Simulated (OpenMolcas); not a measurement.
# A workflow on C4H12OTc (TcOMe4), part 2 of 2

OpenMolcas 26.06. Earlier steps stand in the parts before.

### Step 4. The excited states at CASPT2(7,8)/ANO-RCC-VDZ (DKH2, RICD fitting, casscf solver NoQune, ipea shift 0.25 Eh, pt2 variant SS, real shift 0.2 Eh) (run 11)

File step11.input:

```
&gateway
xbas
Tc.ANO-RCC-VDZ
O.ANO-RCC-VDZ
C.ANO-RCC-VDZ
H.ANO-RCC-VDZ
End of Basis
zmat
Tc1
O2 1 1.65514
C3 1 2.170845 2 106.77348
H4 3 1.088777 1 109.45543 2 -55.79169
H5 3 1.092224 4 107.70106 1 120.15791
H6 3 1.087659 4 107.20372 5 115.54664
C7 1 2.139613 2 116.15999 3 -87.61143
H8 7 1.095442 1 109.70754 2 -172.50331
H9 7 1.088691 8 107.1164 1 128.29102
H10 7 1.092954 9 106.68044 8 -115.08791
C11 1 2.140572 2 115.70171 3 170.70675
H12 11 1.093092 1 108.98655 2 70.26738
H13 11 1.089507 12 106.588 10 153.35756
H14 11 1.094755 13 107.01251 12 -115.02478
C15 1 2.171284 2 106.69718 3 83.08778
H16 15 1.088136 1 111.59653 2 71.55867
H17 15 1.088005 16 107.08076 13 151.7973
H18 15 1.091653 17 107.52434 16 -115.63825
End of ZMAT
ricd
&seward
relativistic=R02E00
&rasscf
fileorb=$CurrDir/step2.RasOrb
spin=2
nactel=7 0 0
inactive=40
ras2=8
ciroot=5 5 1
noqune
orblisting=Few
orbappear=Compact
&caspt2
multistate=all
nomultistate
shift=0.2
```

On the command line:

```bash
$ export MOLCAS_MEM=1860
$ pymolcas step11.input > step11.log
```

What it wrote:

```text
--- Start Module: gateway ---

                                              &GATEWAY

                       available to each process: 1.9 GB of memory, 1 thread

++    Symmetry information:
      ---------------------

                    Character Table for C1

                             E
                    a        1  x, y, xy, Rz, z, xz, Ry, yz, Rx, I
--

++    Basis set information:
      ----------------------

      Basis set label: TC.ANO-RCC...6S5P3D.

      Electronic valence basis set:
      ------------------
      Associated Effective Charge  43.000000 au
      Associated Actual Charge     43.000000 au
      Nuclear Model: Point charge

      Shell  nPrim  nBasis  Cartesian Spherical Contaminant
         s      21       6        X
         p      18       5        X
         d      13       3                 X

      Basis set label: O.ANO-RCC...3S2P.

      Electronic valence basis set:
      ------------------
      Associated Effective Charge   8.000000 au
      Associated Actual Charge      8.000000 au
      Nuclear Model: Point charge

      Shell  nPrim  nBasis  Cartesian Spherical Contaminant
         s      14       3        X
         p       9       2        X

      Basis set label: C.ANO-RCC...3S2P.

      Electronic valence basis set:
      ------------------
      Associated Effective Charge   6.000000 au
      Associated Actual Charge      6.000000 au
      Nuclear Model: Point charge

      Shell  nPrim  nBasis  Cartesian Spherical Contaminant
         s      14       3        X
         p       9       2        X

      Basis set label: H.ANO-RCC...2S.

      Electronic valence basis set:
      ------------------
      Associated Effective Charge   1.000000 au
      Associated Actual Charge      1.000000 au
      Nuclear Model: Point charge

      Shell  nPrim  nBasis  Cartesian Spherical Contaminant
         s       8       2        X

      Basis set label: C.ANO-RCC...3S2P.

      Electronic valence basis set:
      ------------------
      Associated Effective Charge   6.000000 au
      Associated Actual Charge      6.000000 au
      Nuclear Model: Point charge

      Shell  nPrim  nBasis  Cartesian Spherical Contaminant
         s      14       3        X
         p       9       2        X

      Basis set label: H.ANO-RCC...2S.

      Electronic valence basis set:
      ------------------
      Associated Effective Charge   1.000000 au
      Associated Actual Charge      1.000000 au
      Nuclear Model: Point charge

      Shell  nPrim  nBasis  Cartesian Spherical Contaminant
         s       8       2        X

      Basis set label: C.ANO-RCC...3S2P.

      Electronic valence basis set:
      ------------------
      Associated Effective Charge   6.000000 au
      Associated Actual Charge      6.000000 au
      Nuclear Model: Point charge

      Shell  nPrim  nBasis  Cartesian Spherical Contaminant
         s      14       3        X
         p       9       2        X

      Basis set label: H.ANO-RCC...2S.

      Electronic valence basis set:
      ------------------
      Associated Effective Charge   1.000000 au
      Associated Actual Charge      1.000000 au
      Nuclear Model: Point charge

      Shell  nPrim  nBasis  Cartesian Spherical Contaminant
         s       8       2        X

      Basis set label: C.ANO-RCC...3S2P.

      Electronic valence basis set:
      ------------------
      Associated Effective Charge   6.000000 au
      Associated Actual Charge      6.000000 au
      Nuclear Model: Point charge

      Shell  nPrim  nBasis  Cartesian Spherical Contaminant
         s      14       3        X
         p       9       2        X

      Basis set label: H.ANO-RCC...2S.

      Electronic valence basis set:
      ------------------
      Associated Effective Charge   1.000000 au
      Associated Actual Charge      1.000000 au
      Nuclear Model: Point charge

      Shell  nPrim  nBasis  Cartesian Spherical Contaminant
         s       8       2        X
--

++    Molecular structure info:
      -------------------------

                    ************************************************
                    **** Cartesian Coordinates / bohr, angstrom ****
                    ************************************************

     Center  Label                x              y              z                     x              y              z
        1      TC1              0.000000       0.000000       0.000000              0.000000       0.000000       0.000000
        2      O2               0.000000       0.000000       3.127761              0.000000       0.000000       1.655140
        3      C3               3.927763       0.000000      -1.183878              2.078482       0.000000      -0.626481
[... 14 lines of this table left out ...]
       18      H18              0.875288      -4.004375      -3.199588              0.463182      -2.119024      -1.693149

                    *************************************************
                    **** InterNuclear Distances / bohr, angstrom ****
                    *************************************************

     Atom centers         bohr        angstrom
    6 H6        3 C3      2.055378        1.087659
   17 H17      15 C15     2.056031        1.088005
   16 H16      15 C15     2.056279        1.088136
[... 62 lines of this table left out ...]
   11 C11       7 C7      5.640311        2.984724
--

            Nuclear Potential Energy            623.92668507 au

--- Stop Module: gateway /rc=_RC_ALL_IS_WELL_ ---
--- Module gateway spent 4 seconds ---

--- Start Module: seward ---

                                              &SEWARD

[... 55 lines left out ...]
      Nuclear repulsion energy =  623.92668507
[... 66 lines left out ...]
                                         RASSCF iterations: Energy and convergence statistics
[... 18 lines left out ...]
      Note: transformation to natural orbitals
[... 3 lines left out ...]
      energy=   -4515.792646
[... 7 lines left out ...]
      printout of CI-coefficients larger than  0.05 for root  2
[... 1 line left out ...]
      conf/sym  11111111     Coeff  Weight
[... 7 lines left out ...]
      energy=   -4515.692255
[... 7 lines left out ...]
      printout of CI-coefficients larger than  0.05 for root  4
[... 1 line left out ...]
      conf/sym  11111111     Coeff  Weight
[... 7 lines left out ...]
      energy=   -4515.637949
[... 7 lines left out ...]
      Natural orbitals and occupation numbers for root  1
[... 5 lines left out ...]
      Natural orbitals and occupation numbers for root  3
[... 5 lines left out ...]
      Natural orbitals and occupation numbers for root  5
[... 6 lines left out ...]
++    Final optimization conditions:
[... 13 lines left out ...]
      Final state energy(ies):
[... 3 lines left out ...]
::    RASSCF root number  2 Total energy:  -4515.70091397
[... 1 line left out ...]
::    RASSCF root number  4 Total energy:  -4515.65444293
[... 85 lines left out ...]
      Von Neumann Entropy (Root   1) =  1.17834
[... 137 lines left out ...]
      Von Neumann Entropy (Root   2) =  1.18019
[... 138 lines left out ...]
      Von Neumann Entropy (Root   3) =  1.45999
[... 138 lines left out ...]
      Von Neumann Entropy (Root   4) =  2.01020
[... 138 lines left out ...]
      Von Neumann Entropy (Root   5) =  1.55163
[... 139 lines left out ...]
      Natural orbitals for root   1 are written to the RASORB.1 file
[... 1 line left out ...]
      Natural orbitals for root   3 are written to the RASORB.3 file
[... 1 line left out ...]
      Natural orbitals for root   5 are written to the RASORB.5 file
[... 1 line left out ...]
      Spin density orbitals for root   2 are written to the SPDORB.2 file
[... 1 line left out ...]
      Spin density orbitals for root   4 are written to the SPDORB.4 file
[... 55 lines left out ...]
      Imaginary shift                            0.00
[... 44 lines left out ...]
  FINAL CASPT2 RESULT:
[... 5 lines left out ...]
      Total energy:           -4516.5273927777
[... 29 lines left out ...]
 Compute H0 matrices for state    2
[... 28 lines left out ...]
      Reference energy:       -4515.7009139671
[... 5 lines left out ...]
      Reference weight:           0.79567
[... 54 lines left out ...]
  FINAL CASPT2 RESULT:
[... 5 lines left out ...]
      Total energy:           -4516.4028717359
[... 29 lines left out ...]
 Compute H0 matrices for state    4
[... 4 lines left out ...]
********************************************************************************
  CASPT2 EQUATION SOLUTION
--------------------------------------------------------------------------------

  Total nr of CASPT2 parameters:
   Before reduction:     1655030
   After  reduction:     1655030

 Variance of |WF0>:       2.0758979113

 The contributions to the second order correlation energy in atomic units.
-----------------------------------------------------------------------------------------------------------------------------
  IT.      VJTU        VJTI        ATVX        AIVX        VJAI        BVAT        BJAT        BJAI        TOTAL       RNORM
-----------------------------------------------------------------------------------------------------------------------------
   1    -0.023468   -0.026453   -0.013815   -0.068167   -0.080698   -0.009289   -0.065300   -0.364512   -0.651703    0.015753
   2    -0.024152   -0.026826   -0.014045   -0.068984   -0.081341   -0.009367   -0.065565   -0.364915   -0.655196    0.002437
   3    -0.024142   -0.026834   -0.014044   -0.069005   -0.081330   -0.009368   -0.065573   -0.364880   -0.655176    0.000462
   4    -0.024138   -0.026830   -0.014039   -0.068985   -0.081317   -0.009367   -0.065564   -0.364869   -0.655109    0.000077
   5    -0.024138   -0.026830   -0.014039   -0.068984   -0.081317   -0.009367   -0.065564   -0.364870   -0.655108    0.000016
   6    -0.024138   -0.026830   -0.014039   -0.068985   -0.081317   -0.009367   -0.065564   -0.364870   -0.655110    0.000003
-----------------------------------------------------------------------------------------------------------------------------

  FINAL CASPT2 RESULT:

      Reference energy:       -4515.6544429316
      E2 (Non-variational):      -0.6551103622
      Shift correction:          -0.0503088075
      E2 (Variational):          -0.7054191696
      Total energy:           -4516.3598621012
      Residual norm:              0.0000005995
      Reference weight:           0.79901

      Contributions to the CASPT2 correlation energy
      Active & Virtual Only:         -0.0234061010
      One Inactive Excited:          -0.1586869269
      Two Inactive Excited:          -0.4730173342

++ Denominators, etc.
--------------------------------------------------------------------------------------------------------------
 Report on small energy denominators, large coefficients, and large energy contributions.
CASE  SYMM ACTIVE-MIX  NON-ACTIVE INDICES          DENOMINATOR     RHS VALUE       COEFFICIENT     CONTRIBUTION
VJTU     1  Mu1.0001  In1.029                       0.26728597     -0.00715331      0.01619943     -0.00011588
VJTU     1  Mu1.0001  In1.030                       0.26026017      0.00053116     -0.00110372     -0.00000059
VJTU     1  Mu1.0001  In1.031                       0.23294671     -0.00552254      0.01365502     -0.00007541
[... 58 lines of this table left out ...]
VJAIP    1  Mu1.0006  Se1.061 In1.038 In1.038       1.64589695     -0.04483231      0.02987919     -0.00133955
--

   (Skipping property calculation,
    use PROP keyword to activate)
--

++ CASPT2 computation for group   5

********************************************************************************
 Multi-State initialization phase begins for group   5
--------------------------------------------------------------------------------
********************************************************************************
 Compute H0 matrices for state    5
--------------------------------------------------------------------------------
--------------------------------------------------------------------------------
 H0 matrices have been computed.

********************************************************************************
  CASPT2 EQUATION SOLUTION
--------------------------------------------------------------------------------

  Total nr of CASPT2 parameters:
   Before reduction:     1655030
   After  reduction:     1655030

 Variance of |WF0>:       2.1388675279

 The contributions to the second order correlation energy in atomic units.
-----------------------------------------------------------------------------------------------------------------------------
  IT.      VJTU        VJTI        ATVX        AIVX        VJAI        BVAT        BJAT        BJAI        TOTAL       RNORM
-----------------------------------------------------------------------------------------------------------------------------
   1    -0.032224   -0.035866   -0.020367   -0.068077   -0.093344   -0.010072   -0.059780   -0.364606   -0.684337    0.017693
   2    -0.033263   -0.036346   -0.020630   -0.068931   -0.094142   -0.010149   -0.060052   -0.365090   -0.688603    0.002802
   3    -0.033255   -0.036359   -0.020636   -0.068966   -0.094140   -0.010153   -0.060076   -0.365065   -0.688650    0.000535
   4    -0.033249   -0.036351   -0.020630   -0.068943   -0.094122   -0.010151   -0.060065   -0.365052   -0.688563    0.000102
   5    -0.033249   -0.036350   -0.020630   -0.068943   -0.094122   -0.010151   -0.060065   -0.365052   -0.688561    0.000023
   6    -0.033248   -0.036350   -0.020630   -0.068944   -0.094122   -0.010151   -0.060065   -0.365053   -0.688564    0.000005
   7    -0.033248   -0.036350   -0.020630   -0.068944   -0.094123   -0.010151   -0.060065   -0.365053   -0.688564    0.000001
-----------------------------------------------------------------------------------------------------------------------------

  FINAL CASPT2 RESULT:

      Reference energy:       -4515.6379488623
      E2 (Non-variational):      -0.6885643124
      Shift correction:          -0.0547730348
      E2 (Variational):          -0.7433373472
      Total energy:           -4516.3812862095
      Residual norm:              0.0000002221
      Reference weight:           0.78501

      Contributions to the CASPT2 correlation energy
      Active & Virtual Only:         -0.0307812676
      One Inactive Excited:          -0.1622574596
      Two Inactive Excited:          -0.4955255853

++ Denominators, etc.
--------------------------------------------------------------------------------------------------------------
 Report on small energy denominators, large coefficients, and large energy contributions.
CASE  SYMM ACTIVE-MIX  NON-ACTIVE INDICES          DENOMINATOR     RHS VALUE       COEFFICIENT     CONTRIBUTION
VJTU     1  Mu1.0005  In1.031                       0.52771518     -0.02211606      0.03008035     -0.00066526
VJTU     1  Mu1.0045  In1.031                       1.16159225      0.04255734     -0.03088535     -0.00131440
VJTU     1  Mu1.0001  In1.035                       0.28748255      0.00312416     -0.00598018     -0.00001868
[... 32 lines of this table left out ...]
VJAIP    1  Mu1.0003  Se1.061 In1.040 In1.038       1.31534380      0.04427429     -0.03170968     -0.00140392
--

   (Skipping property calculation,
    use PROP keyword to activate)
--

  Total CASPT2 energies:
::    CASPT2 Root  1     Total energy:  -4516.52739278
::    CASPT2 Root  2     Total energy:  -4516.42626375
::    CASPT2 Root  3     Total energy:  -4516.40287174
::    CASPT2 Root  4     Total energy:  -4516.35986210
::    CASPT2 Root  5     Total energy:  -4516.38128621

  A NEW JOBIPH FILE NAMED 'JOBMIX' IS PREPARED.
********************************************************************************
--- Stop Module: caspt2 /rc=_RC_ALL_IS_WELL_ ---
--- Module caspt2 spent 27 seconds ---

.##################.
.# Happy landing! #.
.##################.

    Timing: Wall=45.39 User=40.88 System=3.98
```

Wall time 46 s (1 thread of Arm Neoverse V1, shared host); peak memory 0.29 GiB.

The roots found:

| excited state | energy (eV) |
| --- | --- |
| 1 | 2.752 |
| 2 | 3.388 |
| 3 | 4.559 |
| 4 | 3.976 |

### Step 5. All runs side by side

```csv
run,level,integral approximation,task,partner,energy (Eh),dipole moment (D) of the reference,wall time
1,ROHF/ANO-RCC-MB (DKH2),none,energy,base,-4515.517243,2.06,23 s
2,"CASSCF(7,8)/ANO-RCC-VDZ (DKH2, RICD fitting, 5 states averaged)",RICD,excited,base,-4515.792650,2.00,70 s
3,"CASSCF(7,8)/ANO-RCC-VDZ (DKH2, RICD fitting, multiplet size 2, 5 states averaged)",RICD,magnetism,base,-4515.792647,–,18 s
4,"CASPT2(7,8)/ANO-RCC-VDZ (DKH2, RICD fitting, ipea shift 0.25 Eh, multiplet size 2, pt2 variant MS, 5 states averaged)",RICD,magnetism,base,-4516.532911,–,51 s
5,"PC-NEVPT2(7,8)/ANO-RCC-VDZ (DKH2, RICD fitting, pt2 variant QD-PC-NEVPT2, 5 states averaged)",RICD,excited,base,-4516.519235,2.00,38 s
6,"MC-PDFT[trevPBE](7,8)/ANO-RCC-VDZ (DKH2, RICD fitting, 5 states averaged)",RICD,excited,base,-4519.481429,2.00,35 s
7,"CASPT2(7,8)/ANO-RCC-VDZ (DKH2, RICD fitting, ipea shift 0.25 Eh, pt2 variant SS)",RICD,energy,other spin,-4516.385622,3.94,32 s
8,"SC-NEVPT2(7,8)/ANO-RCC-VDZ (DKH2, RICD fitting, pt2 variant SC-NEVPT2)",RICD,energy,other spin,-4516.366285,3.94,29 s
9,"CASPT2(7,8)/ANO-RCC-VDZ (DKH2, RICD fitting, ipea shift 0.25 Eh, pt2 variant SS)",RICD,energy,base,-4516.529669,1.87,37 s
10,"SC-NEVPT2(7,8)/ANO-RCC-VDZ (DKH2, RICD fitting, pt2 variant SC-NEVPT2)",RICD,energy,base,-4516.515694,1.87,35 s
11,"CASPT2(7,8)/ANO-RCC-VDZ (DKH2, RICD fitting, casscf solver NoQune, ipea shift 0.25 Eh, pt2 variant SS, real shift 0.2 Eh)",RICD,excited,base,-4516.527393,2.00,46 s
```

### Step 6. Outcome

The summary covers parts 1 to 2.

| quantity | value |
| --- | --- |
| run 11, CASPT2(7,8)/ANO-RCC-VDZ: energy of the lowest of 5 roots | -4516.52739 Eh |
| run 11, CASPT2(7,8)/ANO-RCC-VDZ: dipole moment (CASSCF density) | 2.00 D |
| run 11, CASPT2(7,8)/ANO-RCC-VDZ: lowest excitation energy within this active space | 2.75 eV |

**Reading.** In run 1 the basis is minimal, so the values are rough. All runs together took 6.9 min, the longest 70 s.
